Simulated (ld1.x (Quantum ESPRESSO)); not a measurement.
# Ra: generating and testing an ultrasoft potential

Aim: build the potential from the settings below, then test how well it stands in for the atom: other configurations, scattering, ghost states and the plane-wave cutoff that it needs.

The numbers are computed with ld1.x (Quantum ESPRESSO) 7.5 (PBE, scalar-relativistic, spin-unpolarised reference atom).

## (1) The atom and the settings

The settings as typed:

* element: radium (Ra, Z = 88)
* type: ultrasoft
* frozen core: [Xe] 4f14 5d10
* valence charge: 10
* reference configuration: 6s2 6p6 6d0 7s2 7p0
* partial waves: 6s (bound): rcut 2.85, rcutus 3.05 bohr; 7s (bound): rcut 2.85, rcutus 3.05 bohr; 6p (bound): rcut 2.85, rcutus 3.15 bohr; 7p (bound, empty): rcut 2.85, rcutus 3.15 bohr; 6d (bound, empty): rcut 3.70, rcutus 4.55 bohr; 6d channel at 1.2 Ry: rcut 3.70, rcutus 4.55 bohr
* local potential: all-electron potential smoothed inside 3.00 bohr (lloc = -1)
* core correction: not asked for
* augmentation charge: PSQ, inside the norm-conserving radii

The nodes and maxima of the atom's own shells, from an earlier all-electron run, set the scale for the radii.

All-electron outer shells of the reference configuration (PBE, scalar-relativistic, ld1.x):

| shell | level (eV) | outermost node (bohr) | outermost maximum (bohr) |
| --- | --- | --- | --- |
| 5p | -159.62 | 0.43 | 0.77 |
| 5d | -69.20 | 0.46 | 0.88 |
| 6s | -34.97 | 0.86 | 1.53 |
| 6p | -16.58 | 0.98 | 1.84 |
| 7s | -3.28 | 2.00 | 4.10 |
| 6d | -1.31 | 1.22 | 3.03 |
| 7p | -1.01 | 2.56 | 5.74 |

## (2) The generation run

Ra.in reads:

```
 &input
   title='Ra', zed=88., rel=1, dft='PBE', iswitch=3,
   config='[Rn] 6d0 7s2 7p0',
   nld=3, rlderiv=4.95, eminld=-5.0, emaxld=5.0, deld=0.02
 /
 &inputp
   pseudotype=3, tm=.true., lloc=-1, rcloc=3.00,
   nlcc=.false.,
   which_augfun='PSQ', rmatch_augfun_nc=.true.,
   file_pseudopw='Ra.UPF', file_wfcaegen='ae.wfc', file_wfcncgen='nc.wfc', file_beta='beta', file_chi='chi', file_wfcusgen='us.wfc'
 /
6
6S  1  0   2.00   0.00  2.85  3.05  0.0
7S  2  0   2.00   0.00  2.85  3.05  0.0
6P  2  1   6.00   0.00  2.85  3.15  0.0
7P  3  1   0.00   0.00  2.85  3.15  0.0
6D  3  2   0.00   0.00  3.70  4.55  0.0
6D  3  2   0.00   1.20  3.70  4.55  0.0
 &test
   configts(1)='6s2 6p6 6d0 7s2 7p0'
 /
```

Run with:

```
$ ld1.x < Ra.in > Ra.out
```

The output, Ra.out (without the banner and most projector matrices):

```text
     Program LD1 v.7.5
     --------------------------- All-electron run ----------------------------

     Ra
     scalar relativistic calculation

     atomic number is 88.00
     dft =PBE   lsd =0 sic =0 latt =0  beta=0.20 tr2=1.0E-14
     Exchange-correlation= PBE
                           (   1   4   3   4   0   0   0)
     mesh =1287 r(mesh) =  99.25211 a.u. xmin = -7.00 dx = 0.01250
     1 Ry =  13.60569312 eV, c = 137.03599908

     n l     nl                  e(Ry)          e(Ha)          e(eV)
     1 0     1S 1( 2.00)     -7661.8001     -3830.9000   -104244.1007
     2 0     2S 1( 2.00)     -1408.0449      -704.0224    -19157.4268
     2 1     2P 1( 6.00)     -1185.7713      -592.8857    -16133.2409
     3 0     3S 1( 2.00)      -349.2708      -174.6354     -4752.0714
     3 1     3P 1( 6.00)      -286.8596      -143.4298     -3902.9231
     4 0     4S 1( 2.00)       -85.6922       -42.8461     -1165.9011
     4 1     4P 1( 6.00)       -65.2820       -32.6410      -888.2063
     3 2     3D 1(10.00)      -229.1484      -114.5742     -3117.7227
     5 0     5S 1( 2.00)       -17.8199        -8.9100      -242.4524
     5 1     5P 1( 6.00)       -11.7318        -5.8659      -159.6188
     4 2     4D 1(10.00)       -43.5338       -21.7669      -592.3069
     6 0     6S 1( 2.00)        -2.5699        -1.2850       -34.9655
     5 2     5D 1(10.00)        -5.0862        -2.5431       -69.2018
     4 3     4F 1(14.00)       -20.0286       -10.0143      -272.5029
     6 1     6P 1( 6.00)        -1.2185        -0.6093       -16.5790
     6 2     6D 1( 0.00)        -0.0964        -0.0482        -1.3116
     7 0     7S 1( 2.00)        -0.2412        -0.1206        -3.2814
     7 1     7P 1( 0.00)        -0.0741        -0.0371        -1.0087

     final scf error:  9.0E-16 reached in  35 iterations

     Etot =  -49948.629694 Ry,  -24974.314847 Ha, -679585.727526 eV

     Ekin =   57794.692121 Ry,   28897.346060 Ha,  786336.845134 eV
     Encl = -125675.026770 Ry,  -62837.513385 Ha,-1709895.847462 eV
     Eh   =   18804.243937 Ry,    9402.121968 Ha,  255844.772416 eV
     Exc  =    -872.538981 Ry,    -436.269491 Ha,  -11871.497613 eV

     normalization and overlap integrals

     s(1S/1S) =  1.000000  <r> =   0.0145  <r2> =    0.0003  r(max) =   0.0087
     s(2S/2S) =  1.000000  <r> =   0.0612  <r2> =    0.0044  r(max) =   0.0516
     s(2P/2P) =  1.000000  <r> =   0.0564  <r2> =    0.0039  r(max) =   0.0438
     s(3S/3S) =  1.000000  <r> =   0.1578  <r2> =    0.0285  r(max) =   0.1455
     s(3P/3P) =  1.000000  <r> =   0.1611  <r2> =    0.0301  r(max) =   0.1474
     s(4S/4S) =  1.000000  <r> =   0.3438  <r2> =    0.1333  r(max) =   0.3239
     s(4P/4P) =  1.000000  <r> =   0.3687  <r2> =    0.1543  r(max) =   0.3448
     s(3D/3D) =  1.000000  <r> =   0.1463  <r2> =    0.0250  r(max) =   0.1207
     s(5S/5S) =  1.000000  <r> =   0.7314  <r2> =    0.5980  r(max) =   0.6857
     s(5P/5P) =  1.000000  <r> =   0.8256  <r2> =    0.7653  r(max) =   0.7673
     s(4D/4D) =  1.000000  <r> =   0.3842  <r2> =    0.1700  r(max) =   0.3491
     s(6S/6S) =  1.000000  <r> =   1.6739  <r2> =    3.1346  r(max) =   1.5260
     s(5D/5D) =  1.000000  <r> =   0.9957  <r2> =    1.1296  r(max) =   0.8804
     s(4F/4F) =  1.000000  <r> =   0.3877  <r2> =    0.1772  r(max) =   0.3081
     s(6P/6P) =  1.000000  <r> =   2.0958  <r2> =    4.9617  r(max) =   1.8407
     s(6D/6D) =  1.000000  <r> =   4.3018  <r2> =   22.5470  r(max) =   3.0349
     s(7S/7S) =  1.000000  <r> =   4.7377  <r2> =   25.3693  r(max) =   4.0966
     s(7P/7P) =  1.000000  <r> =   6.9204  <r2> =   54.6808  r(max) =   5.7412

     ------------------------ End of All-electron run ------------------------

     --------------------- Generating US pseudopotential ---------------------

      Generating local potential from pseudized AE potential:
      Matching radius rcloc =   3.0000

      Local pseudo, rcloc= 2.997 Estimated cut-off energy=     2.79 Ry
      Wfc-us  6S rcutus= 3.073  Estimated cut-off energy=     6.10 Ry
      Wfc-us  7S rcutus= 3.073  Estimated cut-off energy=    12.39 Ry
      Wfc-us  6P rcutus= 3.151  Estimated cut-off energy=     8.57 Ry
      Wfc-us  7P rcutus= 3.151  Estimated cut-off energy=    15.58 Ry
      Wfc-us  6D rcutus= 4.584  Estimated cut-off energy=     5.44 Ry
      Wfc-us  6D rcutus= 4.584  Estimated cut-off energy=     5.39 Ry

      Problem with multipole  5  2:  5  2 l3=  4      0.0000177
      Problem with multipole  6  2:  6  2 l3=  4     -0.0000118

     Q pseudized with Bessel functions
     Expected ecutrho=      55.4642 due to l1=  1   l2=  2

     ------------------- End of pseudopotential generation -------------------

     [... the all-electron block is printed once more ...]


     Computing logarithmic derivative in   4.97255
     Computing logarithmic derivative in   4.97255
     Computing the partial wave expansion
     R is outside the sphere for l=    0 j= 0.00
     R is outside the sphere for l=    0 j= 0.00
     R is outside the sphere for l=    1 j= 0.00
     R is outside the sphere for l=    1 j= 0.00
     R is outside the sphere for l=    2 j= 0.00
     R is outside the sphere for l=    2 j= 0.00

     ---------------------- Testing the pseudopotential ----------------------

     Ra
     scalar relativistic calculation

     atomic number is 88.00   valence charge is 10.00
     dft =PBE   lsd =0 sic =0 latt =0  beta=0.20 tr2=1.0E-14
     mesh =1287 r(mesh) =  99.25211 xmin = -7.00 dx = 0.01250

     n l     nl             e AE (Ry)        e PS (Ry)    De AE-PS (Ry)
     1 0     6S   1( 2.00)       -2.56992       -2.56989       -0.00003
     2 1     6P   1( 6.00)       -1.21853       -1.21852       -0.00002
     3 2     6D   1( 0.00)       -0.09640       -0.09640       -0.00000
     2 0     7S   1( 2.00)       -0.24118       -0.24117       -0.00001
     3 1     7P   1( 0.00)       -0.07414       -0.07414        0.00000

     eps = 5.0E-16  iter =  6

     Etot =  -49948.629694 Ry,  -24974.314847 Ha, -679585.727526 eV
     Etotps =   -49.099361 Ry,     -24.549681 Ha,    -668.030839 eV

     Ekin =      13.181842 Ry,       6.590921 Ha,     179.348094 eV
     Encl =     -92.912301 Ry,     -46.456151 Ha,   -1264.136256 eV
     Ehrt =      38.146400 Ry,      19.073200 Ha,     519.008208 eV
     Ecxc =      -6.646026 Ry,      -3.323013 Ha,     -90.423785 eV
     Epseu=      -0.869276 Ry,      -0.434638 Ha,     -11.827100 eV

     ---------------------- End of pseudopotential test ----------------------
```

It took 1.5 s on 1 thread of Neoverse-V1, shared host. This counts the later configuration tests of the new file too.

All-electron and pseudo partial waves u(r) = r·R(r), from the program's wave files:

```tsv
r (bohr)	6s AE	6s PS
0.228	0.2754	0.2536
0.455	-0.2733	0.4847
0.682	-0.4261	0.6758
0.910	0.1454	0.8137
1.138	0.6544	0.8903
1.365	0.8935	0.9054
1.592	0.9235	0.8661
1.820	0.8374	0.7839
2.047	0.7045	0.6747
2.275	0.5644	0.5537
2.502	0.4382	0.4363
2.730	0.3321	0.3323
2.958	0.2475	0.2476
3.185	0.1826	0.1826
3.412	0.1335	0.1335
3.640	0.0968	0.0968
3.868	0.0699	0.0699
4.095	0.0502	0.0502
4.322	0.0361	0.0361
4.550	0.0258	0.0258
4.778	0.0184	0.0184
5.005	0.0131	0.0131
5.232	0.0093	0.0093
5.460	0.0066	0.0066
5.688	0.0046	0.0046
5.915	0.0033	0.0033
```

## (3) Configuration tests

Ra.test.in reads:

```
 &input
   title='Ra', zed=88., rel=1, dft='PBE', iswitch=2,
   config='[Rn] 6d0 7s2 7p0'
 /
 &test
   file_pseudo='Ra.UPF', nconf=8,
   configts(1)='6s2 6p6 6d0 7s2 7p0',
   configts(2)='6s2 6p6 6d0 7s1 7p0',
   configts(3)='6s2 6p6 6d0 7s0 7p0',
   configts(4)='6s2 6p6 6d0 7s1.5 7p0',
   configts(5)='6s2 6p6 6d0 7s0 7p1',
   configts(6)='6s1 6p6 6d0 7s2 7p0',
   configts(7)='6s2 6p6 6d0.5 7s1.5 7p0',
   configts(8)='6s2 6p5 6d0 7s2 7p0'
 /
```

Run with:

```
$ ld1.x < Ra.test.in > Ra.test.out
```

Ra.test.out, the pseudopotential blocks, cut to the lines that bear on the results:

```text
     ---------------------- Testing the pseudopotential ----------------------

     Ra
     scalar relativistic calculation

     atomic number is 88.00   valence charge is 10.00
     dft =PBE   lsd =0 sic =0 latt =0  beta=0.20 tr2=1.0E-14
     mesh =1287 r(mesh) =  99.25211 xmin = -7.00 dx = 0.01250

     n l     nl             e AE (Ry)        e PS (Ry)    De AE-PS (Ry)
     1 0     6S   1( 2.00)       -2.56992       -2.56989       -0.00003
     2 1     6P   1( 6.00)       -1.21853       -1.21852       -0.00002
     3 2     6D   1( 0.00)       -0.09640       -0.09640       -0.00000
     2 0     7S   1( 2.00)       -0.24118       -0.24117       -0.00001
     3 1     7P   1( 0.00)       -0.07414       -0.07414        0.00000

     eps = 5.1E-16  iter =  6

     Etot =  -49948.629694 Ry,  -24974.314847 Ha, -679585.727526 eV
     Etotps =   -49.099361 Ry,     -24.549681 Ha,    -668.030839 eV

     Ekin =      13.181842 Ry,       6.590921 Ha,     179.348094 eV
     Encl =     -92.912301 Ry,     -46.456151 Ha,   -1264.136256 eV
     Ehrt =      38.146400 Ry,      19.073200 Ha,     519.008208 eV
     Ecxc =      -6.646026 Ry,      -3.323013 Ha,     -90.423785 eV
     Epseu=      -0.869276 Ry,      -0.434638 Ha,     -11.827100 eV

     ---------------------- End of pseudopotential test ----------------------

     ---------------------- Testing the pseudopotential ----------------------

     Ra
     [...]
     n l     nl             e AE (Ry)        e PS (Ry)    De AE-PS (Ry)
     1 0     6S   1( 2.00)       -2.98740       -2.99286        0.00546  !
     2 1     6P   1( 6.00)       -1.63136       -1.63128       -0.00008
     3 2     6D   1( 0.00)       -0.44988       -0.44754       -0.00234
     2 0     7S   1( 1.00)       -0.56642       -0.56849        0.00208
     3 1     7P   1( 0.00)       -0.34223       -0.34073       -0.00150

     eps = 2.3E-15  iter = 13

     Etot =  -49948.229465 Ry,  -24974.114732 Ha, -679580.282135 eV
     Etotps =   -48.698406 Ry,     -24.349203 Ha,    -662.575574 eV
     dEtot_ae =       0.400229 Ry
     dEtot_ps =       0.400955 Ry,   Delta E=      -0.000726 Ry

     [...]
     ---------------------- End of pseudopotential test ----------------------
```

6 tests gave no usable energy difference (6s2 6p6 6d0 7s0 7p0; 6s2 6p6 6d0 7s1.5 7p0; 6s2 6p6 6d0 7s0 7p1; 6s1 6p6 6d0 7s2 7p0; others); the test run stopped with "negative rho".

Excitation and ionisation energies from 6s2 6p6 6d0 7s2 7p0, with the error of the potential.

```tsv
valence configuration	charge	ΔE all-electron (eV)	error AE − PS (meV)
6s2 6p6 6d0 7s1 7p0	+1	5.445	-9.9
```

## (4) Scattering by logarithmic derivatives

Taken from the files of the generation run. The phase is arctan(r·u′/u) with u = r·R, unwrapped, with energies in Ry. A pole is an energy at which the radial function vanishes at the test radius. The pseudo phase is shifted by a multiple of π to meet the all-electron one at the reference energy. Levels narrower than the energy grid can be missing from the poles. Left out: p, where the overlap operator is not positive , so their phases aren't trusted. The last column is the largest difference on the grid between −1 and +1 Ry.

| channel | radius (bohr) | reference (Ry) | poles AE | poles PS | window around the reference with phases within 0.05 rad (Ry) | largest difference near zero (rad) |
| --- | --- | --- | --- | --- | --- | --- |
| s | 4.97 | -0.24 | -2.57, 0.22, 2.69 | -2.57, 0.22, 2.72 | below 1.3 | 0.004 |
| d | 4.97 | -0.10 | 0.12, 1.96, 4.97 | 0.12, 1.92, 4.14 | below 2.5 | 0.013 |

Phases (rad) along the scan:

```tsv
E (Ry)	d AE	d PS	s AE	s PS
-5.00	1.480	1.480	1.477	1.477
-4.48	1.475	1.475	1.472	1.472
-3.96	1.468	1.468	1.464	1.464
-3.44	1.461	1.461	1.456	1.456
-2.92	1.451	1.451	1.444	1.444
-2.40	1.438	1.438	-1.712	-1.712
-1.88	1.420	1.419	-1.736	-1.736
-1.36	1.390	1.390	-1.777	-1.777
-0.84	1.331	1.331	-1.881	-1.881
-0.32	1.050	1.048	-3.127	-3.127
0.20	-1.648	-1.650	-4.704	-4.704
0.72	-2.235	-2.247	-4.906	-4.905
1.24	-4.455	-4.455	-5.855	-5.819
1.76	-4.674	-4.678	-7.640	-7.633
2.28	-4.767	-4.789	-7.798	-7.795
2.80	-4.894	-5.167	-7.867	-7.863
3.32	-6.183	-7.676	-7.928	-7.920
3.84	-7.678	-7.817	-8.043	-8.011
4.36	-7.795	-7.876	-9.223	-8.503
4.88	-7.847	-7.937	-10.801	-10.710
```

## (5) Cutoff and ghost test in a Bessel basis

This step uses the generator's waves and projectors in a separate script. Basis: spherical Bessel functions vanishing at 20 bohr, q² up to the cutoff; potential fixed at the reference.

No cutoffs are read. The overlap operator is not positive in p (lowest eigenvalue -0.103), so the test is not defined there. The ghost test is not conclusive.

## (6) Results

```
                                                quantity                                                 value
                                                 cutoffs                                        not determined
                                            bound ghosts                                        not determined
                            largest test error (AE − PS)  -9.9 meV, for 6s2 6p6 6d0 7s1 7p0 (6 tests unsolved)
largest phase difference near zero energy, channels read                                             0.013 rad
         lowest eigenvalue of the overlap (Bessel basis)                                            -0.103 (p)
               density cutoff estimated by the generator                                                 55 Ry
```

**Reading.** The overlap operator is not positive definite in p, so a plane-wave run would break down once the basis is large enough. By total energies transferability is good where solved: the largest error is 9.9 meV on 5.4 eV, for 6s2 6p6 6d0 7s1 7p0. The test run broke off, so later configurations gave nothing; the verdict rests on few tests. No cutoffs are read. Ghosts could not be judged. Near zero energy the phases of the channels with partial waves that could be evaluated agree within 0.013 rad.
